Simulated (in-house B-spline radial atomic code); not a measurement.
# Mc¹⁰⁺: binding energies from hole states

Aim: the cost of two holes at once in Mc¹⁰⁺, against the sum of the two single holes.

Program: in-house B-spline radial atomic code version 1. Level of theory: Dirac-Hartree-Fock, average of configuration, Fermi nucleus, basis-set limit. These are calculated values, not measurements, unless marked.

## 1. Starting point

* element: moscovium (Z = 115)
* charge: +10
* electrons: 105
* configuration: [Rn] 5f14 6d5
* Hamiltonian: Dirac-Coulomb
* nucleus: Fermi, rms radius 6.104 fm

The outer shells:

[Rn] 5f14 6d5
```
[Rn] core
5f [↑↓][↑↓][↑↓][↑↓][↑↓][↑↓][↑↓]
6d [↑ ][↑ ][↑ ][↑ ][↑ ]
```

The boxes draw the filling by Hund's rule, which heavy ions in jj coupling don't follow; these runs average over all states of the configuration.

The configuration is taken from the isoelectronic series, and need not be the lowest at this charge.

Settings of the run:

```ini
Z = 115
electrons = 105.0
configuration = [Rn] 5f14 6d5
hamiltonian = dirac
method = hf
spin_polarised = False
nucleus = fermi
rms_radius = 6.103572572549927
mass_number = 290
atomic_mass = 290.196235
speed_of_light = 137.035999084
```

From the earlier run of the reference: total energy -50922.618036 hartree. Levels, eight at most:

```csv
orbital,occupation,energy (eV),<r> (bohr)
5d5/2,6,-494.38,0.5735
6s1/2,2,-339.11,0.8618
6p1/2,2,-290.33,0.9031
5f5/2,6,-277.10,0.6436
5f7/2,8,-268.87,0.6578
6p3/2,4,-225.39,1.085
6d3/2,2,-164.30,1.245
6d5/2,3,-157.87,1.299
```

Single holes known from earlier runs (ΔSCF): 2p1/2 41882.5 eV, 3s 11784.9 eV, 3p1/2 11257.1 eV, 3d3/2 7338.79 eV, 4s 3571.15 eV, 4d3/2 2006.00 eV, 4f5/2 1329.79 eV, 5d5/2 489.14 eV, 5f7/2 264.75 eV.

## 2. The 3p1/2 and 5f7/2 holes

In configurations, a minus sign after the shell means j = l − 1/2 and a plus sign j = l + 1/2; the count of electrons follows.

The settings differ from step 1 so:

```diff
@@ -1,4 +1,4 @@
 Z = 115
-electrons = 105.0
-configuration = [Rn] 5f14 6d5
+electrons = 103.0
+configuration = 1s2 2s2 2p6 3s2 3p-1 3p+4 3d10 4s2 4p6 4d10 4f14 5s2 5p6 5d10 5f-6 5f+7 6s2 6p6 6d5
 hamiltonian = dirac
```

The program writes no log. Results of the run, from its result record (rounded, main fields):

```text
status: converged
iterations: 10
energy [hartree]: {"total": -50497.9442008, "kinetic": 74109.4130968, "nuclear": -140844.904374, "coulomb": 16921.9531767, "exact_exchange": -684.406100023}
breit [hartree]: {"gaunt": 96.50069, "retardation": -9.686764, "frequency_dependence": -2.946711}
qed [hartree]: {"uehling": -37.80544, "wichmann_kroll": 2.41589}
recoil [hartree]: 0.0455253
orbitals [hartree, bohr; first row names the columns]:
  - ["name", "occ", "eps", "<r>"]
  - ["1s1/2", 2.0, -7626.298, 0.0093152]
  - ["2s1/2", 2.0, -1590.9007, 0.03813]
  - ["2p1/2", 2.0, -1551.9648, 0.029338]
  - ["2p3/2", 4.0, -1086.6673, 0.043214]
  - ["3s1/2", 2.0, -441.03717, 0.10141]
  - ["3p1/2", 1.0, -423.00481, 0.093687]
  - ["3p3/2", 4.0, -307.96702, 0.11799]
  - ["3d3/2", 4.0, -277.64532, 0.10045]
  - ["3d5/2", 6.0, -259.42468, 0.10698]
  - ["4s1/2", 2.0, -136.31697, 0.21713]
  - ["4p1/2", 2.0, -126.62685, 0.21212]
  - ["4p3/2", 4.0, -93.318053, 0.25569]
  - ["4d3/2", 4.0, -78.389089, 0.24647]
  - ["4d5/2", 6.0, -73.115667, 0.25784]
  - ["4f5/2", 6.0, -53.569844, 0.23612]
  - ["4f7/2", 8.0, -52.016281, 0.24153]
  - ["5s1/2", 2.0, -42.984621, 0.42821]
  - ["5p1/2", 2.0, -38.508749, 0.43366]
  - ["5p3/2", 4.0, -28.702207, 0.51479]
  - ["5d3/2", 4.0, -22.101923, 0.53902]
  - ["5d5/2", 6.0, -20.6278, 0.56217]
  - ["5f5/2", 6.0, -12.552252, 0.62023]
  - ["5f7/2", 7.0, -12.215067, 0.63274]
  - ["6s1/2", 2.0, -14.45847, 0.84074]
  - ["6p1/2", 2.0, -12.608358, 0.87697]
  - ["6p3/2", 4.0, -10.022536, 1.0433]
  - ["6d3/2", 2.0, -7.6417317, 1.1736]
  - ["6d5/2", 3.0, -7.3561348, 1.2227]
sum_r [bohr^k]: {"-1": 1225.914, "1": 40.9883, "2": 29.93055}
energy_minus_base [hartree]: 424.673835
```

It took 2.7 s on 1 thread, shared host.

energy_minus_base is the energy less that of the reference run.

Radial density 4πr²n(r) and radial functions P(r) = rR(r):

```csv
r (bohr),4πr²n,3p3/2,5f7/2,6d5/2
0.00121,104.1,0.0373,0.0000,0.0000
0.00185,145.1,0.0776,0.0000,0.0001
0.00285,186.7,0.1603,0.0000,0.0005
0.00438,212.4,0.3193,0.0000,0.0015
0.00674,207.0,0.6058,0.0001,0.0047
0.0104,179.6,1.0633,0.0007,0.0143
0.0159,180.5,1.6173,0.0033,0.0396
0.0245,225.1,1.9523,0.0144,0.0993
0.0377,219.8,1.3486,0.0555,0.2064
0.0579,195.8,-0.6478,0.1797,0.3114
0.0891,229.3,-2.8346,0.4559,0.2274
0.137,168.6,-2.8124,0.7865,-0.1824
0.211,190.2,-1.0634,0.6546,-0.4090
0.324,92.93,-0.1266,-0.3600,0.2123
0.498,80.77,-0.0027,-1.3585,0.5793
0.766,40.19,0.0001,-1.1361,-0.4265
1.18,15.38,0.0000,-0.3784,-1.1006
1.81,1.742,0.0000,-0.0443,-0.5328
2.78,0.01679,0.0000,-0.0011,-0.0607
4.28,3.045e-06,0.0000,0.0000,-0.0009
```

On the record's full grid the radial density has clear maxima near r = 0.0054, 0.030, 0.089, 0.21 bohr.

X-ray form factor of the spherical density:

```csv
sinθ/λ (1/Å),f (electrons)
0,103.000
0.1,100.852
0.2,95.048
0.3,87.122
0.4,78.693
0.6,64.059
0.8,53.442
1,45.666
1.4,35.211
1.8,28.400
2.5,19.841
4,12.133
6,7.911
```

## 3. The 4s and 4f5/2 holes

Settings of the run:

```ini
Z = 115
electrons = 103.0
configuration = 1s2 2s2 2p6 3s2 3p6 3d10 4s1 4p6 4d10 4f-5 4f+8 5s2 5p6 5d10 5f14 6s2 6p6 6d5
hamiltonian = dirac
method = hf
spin_polarised = False
nucleus = fermi
rms_radius = 6.103572572549927
mass_number = 290
atomic_mass = 290.196235
speed_of_light = 137.035999084
```

From the record:

```text
status: converged
iterations: 10
energy [hartree]: {"total": -50740.1422795, "kinetic": 74678.0475055, "nuclear": -141686.343559, "coulomb": 16957.8017584, "exact_exchange": -689.647984012}
breit [hartree]: {"gaunt": 98.30052, "retardation": -9.830727, "frequency_dependence": -2.877651}
qed [hartree]: {"uehling": -37.83053, "wichmann_kroll": 2.421976}
recoil [hartree]: 0.04421919
orbitals [hartree, bohr; first row names the columns]:
  - ["name", "occ", "eps", "<r>"]
  - ["1s1/2", 2.0, -7619.827, 0.0093172]
  - ["2s1/2", 2.0, -1587.1822, 0.038163]
  - ["2p1/2", 2.0, -1548.5441, 0.029331]
  - ["2p3/2", 4.0, -1083.3373, 0.043258]
  - ["3s1/2", 2.0, -440.33038, 0.10168]
  - ["3p1/2", 2.0, -421.1751, 0.093633]
  - ["3p3/2", 4.0, -307.34946, 0.1183]
  - ["3d3/2", 4.0, -276.99598, 0.10077]
  - ["3d5/2", 6.0, -258.45432, 0.10741]
  - ["4s1/2", 1.0, -136.98082, 0.21803]
  - ["4p1/2", 2.0, -126.88085, 0.2126]
  - ["4p3/2", 4.0, -93.619901, 0.25611]
  - ["4d3/2", 4.0, -78.72248, 0.24688]
  - ["4d5/2", 6.0, -73.604468, 0.25811]
  - ["4f5/2", 5.0, -54.241744, 0.23786]
  - ["4f7/2", 8.0, -52.746501, 0.24144]
  - ["5s1/2", 2.0, -43.276078, 0.42686]
  - ["5p1/2", 2.0, -38.853148, 0.43222]
  - ["5p3/2", 4.0, -28.927731, 0.51307]
  - ["5d3/2", 4.0, -22.280163, 0.53657]
  - ["5d5/2", 6.0, -20.85758, 0.55948]
  - ["5f5/2", 6.0, -12.696375, 0.61374]
  - ["5f7/2", 8.0, -12.383889, 0.62708]
  - ["6s1/2", 2.0, -14.507493, 0.83833]
  - ["6p1/2", 2.0, -12.661563, 0.87379]
  - ["6p3/2", 4.0, -10.052179, 1.0404]
  - ["6d3/2", 2.0, -7.6608081, 1.1704]
  - ["6d5/2", 3.0, -7.3803928, 1.2186]
sum_r [bohr^k]: {"-1": 1233.229, "1": 41.11802, "2": 30.03543}
energy_minus_base [hartree]: 182.475756
```

Wall time 2.5 s (1 thread, shared host).

## 4. The 3d3/2 and 5d5/2 holes

Settings of the run:

```ini
Z = 115
electrons = 103.0
configuration = 1s2 2s2 2p6 3s2 3p6 3d-3 3d+6 4s2 4p6 4d10 4f14 5s2 5p6 5d-4 5d+5 5f14 6s2 6p6 6d5
hamiltonian = dirac
method = hf
spin_polarised = False
nucleus = fermi
rms_radius = 6.103572572549927
mass_number = 290
atomic_mass = 290.196235
speed_of_light = 137.035999084
```

From the record:

```text
status: converged
iterations: 10
energy [hartree]: {"total": -50633.5547788, "kinetic": 74682.9894723, "nuclear": -141562.251681, "coulomb": 16933.6146884, "exact_exchange": -687.907258168}
breit [hartree]: {"gaunt": 97.78572, "retardation": -9.769017, "frequency_dependence": -2.869541}
qed [hartree]: {"uehling": -38.04155, "wichmann_kroll": 2.434095}
recoil [hartree]: 0.04482567
orbitals [hartree, bohr; first row names the columns]:
  - ["name", "occ", "eps", "<r>"]
  - ["1s1/2", 2.0, -7622.3376, 0.0093174]
  - ["2s1/2", 2.0, -1590.0155, 0.038149]
  - ["2p1/2", 2.0, -1551.1462, 0.02932]
  - ["2p3/2", 4.0, -1086.0707, 0.043236]
  - ["3s1/2", 2.0, -441.39143, 0.10142]
  - ["3p1/2", 2.0, -421.8622, 0.093447]
  - ["3p3/2", 4.0, -307.97807, 0.11801]
  - ["3d3/2", 3.0, -278.21643, 0.10092]
  - ["3d5/2", 6.0, -259.47974, 0.10701]
  - ["4s1/2", 2.0, -136.39066, 0.21718]
  - ["4p1/2", 2.0, -126.82072, 0.21228]
  - ["4p3/2", 4.0, -93.38899, 0.25575]
  - ["4d3/2", 4.0, -78.41279, 0.24625]
  - ["4d5/2", 6.0, -73.194828, 0.25816]
  - ["4f5/2", 6.0, -53.599688, 0.23634]
  - ["4f7/2", 8.0, -52.132287, 0.24124]
  - ["5s1/2", 2.0, -43.029056, 0.42799]
  - ["5p1/2", 2.0, -38.596959, 0.43333]
  - ["5p3/2", 4.0, -28.692575, 0.51457]
  - ["5d3/2", 4.0, -22.135354, 0.53874]
  - ["5d5/2", 5.0, -20.728748, 0.56073]
  - ["5f5/2", 6.0, -12.58434, 0.6195]
  - ["5f7/2", 8.0, -12.214917, 0.63247]
  - ["6s1/2", 2.0, -14.476241, 0.84016]
  - ["6p1/2", 2.0, -12.633508, 0.87577]
  - ["6p3/2", 4.0, -10.033174, 1.0424]
  - ["6d3/2", 2.0, -7.6471049, 1.1727]
  - ["6d5/2", 3.0, -7.3613225, 1.2226]
sum_r [bohr^k]: {"-1": 1232.158, "1": 41.02802, "2": 29.98618}
energy_minus_base [hartree]: 289.063257
```

Wall time 2.5 s (1 thread, shared host).

## 5. The 2p1/2 and 4d3/2 holes

Settings of the run:

```ini
Z = 115
electrons = 103.0
configuration = 1s2 2s2 2p-1 2p+4 3s2 3p6 3d10 4s2 4p6 4d-3 4d+6 4f14 5s2 5p6 5d10 5f14 6s2 6p6 6d5
hamiltonian = dirac
method = hf
spin_polarised = False
nucleus = fermi
rms_radius = 6.103572572549927
mass_number = 290
atomic_mass = 290.196235
speed_of_light = 137.035999084
```

From the record:

```text
status: converged
iterations: 10
energy [hartree]: {"total": -49306.6645041, "kinetic": 71584.4526953, "nuclear": -136875.049302, "coulomb": 16641.9720668, "exact_exchange": -658.039964504}
breit [hartree]: {"gaunt": 88.1778, "retardation": -9.05347, "frequency_dependence": -3.006889}
qed [hartree]: {"uehling": -37.24418, "wichmann_kroll": 2.37017}
recoil [hartree]: 0.04935357
orbitals [hartree, bohr; first row names the columns]:
  - ["name", "occ", "eps", "<r>"]
  - ["1s1/2", 2.0, -7654.6444, 0.0093072]
  - ["2s1/2", 2.0, -1603.4421, 0.038006]
  - ["2p1/2", 1.0, -1571.1378, 0.029296]
  - ["2p3/2", 4.0, -1098.547, 0.042996]
  - ["3s1/2", 2.0, -445.63192, 0.10095]
  - ["3p1/2", 2.0, -426.6773, 0.092855]
  - ["3p3/2", 4.0, -311.47112, 0.11736]
  - ["3d3/2", 4.0, -281.45542, 0.099918]
  - ["3d5/2", 6.0, -262.47658, 0.10636]
  - ["4s1/2", 2.0, -137.8898, 0.21613]
  - ["4p1/2", 2.0, -128.14767, 0.21107]
  - ["4p3/2", 4.0, -94.66694, 0.25419]
  - ["4d3/2", 3.0, -79.670662, 0.2458]
  - ["4d5/2", 6.0, -74.338977, 0.25614]
  - ["4f5/2", 6.0, -54.364908, 0.23465]
  - ["4f7/2", 8.0, -52.926464, 0.23998]
  - ["5s1/2", 2.0, -43.55434, 0.42526]
  - ["5p1/2", 2.0, -39.066299, 0.43025]
  - ["5p3/2", 4.0, -29.115551, 0.51048]
  - ["5d3/2", 4.0, -22.385357, 0.53317]
  - ["5d5/2", 6.0, -20.972773, 0.55669]
  - ["5f5/2", 6.0, -12.698719, 0.61346]
  - ["5f7/2", 8.0, -12.362895, 0.62624]
  - ["6s1/2", 2.0, -14.566719, 0.83527]
  - ["6p1/2", 2.0, -12.704827, 0.87075]
  - ["6p3/2", 4.0, -10.093004, 1.0363]
  - ["6d3/2", 2.0, -7.6800522, 1.1669]
  - ["6d5/2", 3.0, -7.4024169, 1.2144]
sum_r [bohr^k]: {"-1": 1191.381, "1": 41.11444, "2": 29.85928}
energy_minus_base [hartree]: 1615.95353
```

Wall time 2.5 s (1 thread, shared host).

## 6. The 3s and 4s holes

Settings of the run:

```ini
Z = 115
electrons = 103.0
configuration = 1s2 2s2 2p6 3s1 3p6 3d10 4s1 4p6 4d10 4f14 5s2 5p6 5d10 5f14 6s2 6p6 6d5
hamiltonian = dirac
method = hf
spin_polarised = False
nucleus = fermi
rms_radius = 6.103572572549927
mass_number = 290
atomic_mass = 290.196235
speed_of_light = 137.035999084
```

From the record:

```text
status: converged
iterations: 15
energy [hartree]: {"total": -50355.5941874, "kinetic": 73840.5769906, "nuclear": -140355.972625, "coulomb": 16836.0014861, "exact_exchange": -676.200038904}
breit [hartree]: {"gaunt": 96.91742, "retardation": -9.661864, "frequency_dependence": -2.904424}
qed [hartree]: {"uehling": -37.16935, "wichmann_kroll": 2.384145}
recoil [hartree]: 0.04354973
orbitals [hartree, bohr; first row names the columns]:
  - ["name", "occ", "eps", "<r>"]
  - ["1s1/2", 2.0, -7626.9323, 0.0093166]
  - ["2s1/2", 2.0, -1591.746, 0.038168]
  - ["2p1/2", 2.0, -1554.0545, 0.029308]
  - ["2p3/2", 4.0, -1088.0128, 0.043215]
  - ["3s1/2", 1.0, -410.89606, 0.09574]
  - ["3p1/2", 2.0, -423.55666, 0.093392]
  - ["3p3/2", 4.0, -308.97781, 0.118]
  - ["3d3/2", 4.0, -279.67213, 0.10041]
  - ["3d5/2", 6.0, -260.80793, 0.10697]
  - ["4s1/2", 1.0, -170.29135, 0.22328]
  - ["4p1/2", 2.0, -127.69914, 0.21177]
  - ["4p3/2", 4.0, -94.022181, 0.25522]
  - ["4d3/2", 4.0, -79.401111, 0.24556]
  - ["4d5/2", 6.0, -74.047881, 0.2569]
  - ["4f5/2", 6.0, -54.761547, 0.23457]
  - ["4f7/2", 8.0, -53.149254, 0.2398]
  - ["5s1/2", 2.0, -43.336512, 0.42592]
  - ["5p1/2", 2.0, -38.970335, 0.43102]
  - ["5p3/2", 4.0, -28.978752, 0.51199]
  - ["5d3/2", 4.0, -22.360035, 0.53477]
  - ["5d5/2", 6.0, -20.913354, 0.5579]
  - ["5f5/2", 6.0, -12.750848, 0.61224]
  - ["5f7/2", 8.0, -12.408729, 0.62516]
  - ["6s1/2", 2.0, -14.512517, 0.83766]
  - ["6p1/2", 2.0, -12.679963, 0.87239]
  - ["6p3/2", 4.0, -10.062362, 1.0392]
  - ["6d3/2", 2.0, -7.6758429, 1.1679]
  - ["6d5/2", 3.0, -7.3919381, 1.2165]
sum_r [bohr^k]: {"-1": 1221.638, "1": 41.12673, "2": 29.93685}
energy_minus_base [hartree]: 567.023848
```

Run time: 3.2 s. Hardware: 1 thread, shared host.

## 7. What the holes cost

| two holes | ΔSCF (eV) | less the two single holes (eV) |
| --- | --- | --- |
| 3p1/2 and 5f7/2 | 11556.0 | 34.13 |
| 4s and 4f5/2 | 4965.42 | 64.47 |
| 3d3/2 and 5d5/2 | 7865.81 | 37.88 |
| 2p1/2 and 4d3/2 | 43972.3 | 83.82 |
| 3s and 4s | 15429.5 | 73.48 |

Two holes cost more than the sum of each, because the second electron leaves a more charged ion. The excess runs from 34.1 eV (3p1/2 and 5f7/2) to 83.8 eV (2p1/2 and 4d3/2); it tends to be largest where both holes are compact. Two partly filled shells share a symmetry and can mix in the average, which may lower the energy, in these hole states: 3d3/2 and 5d5/2; 2p1/2 and 4d3/2; 3s and 4s; 3d3/2; 4d3/2; 5d5/2. Values are for the free ion, measured from the vacuum level.
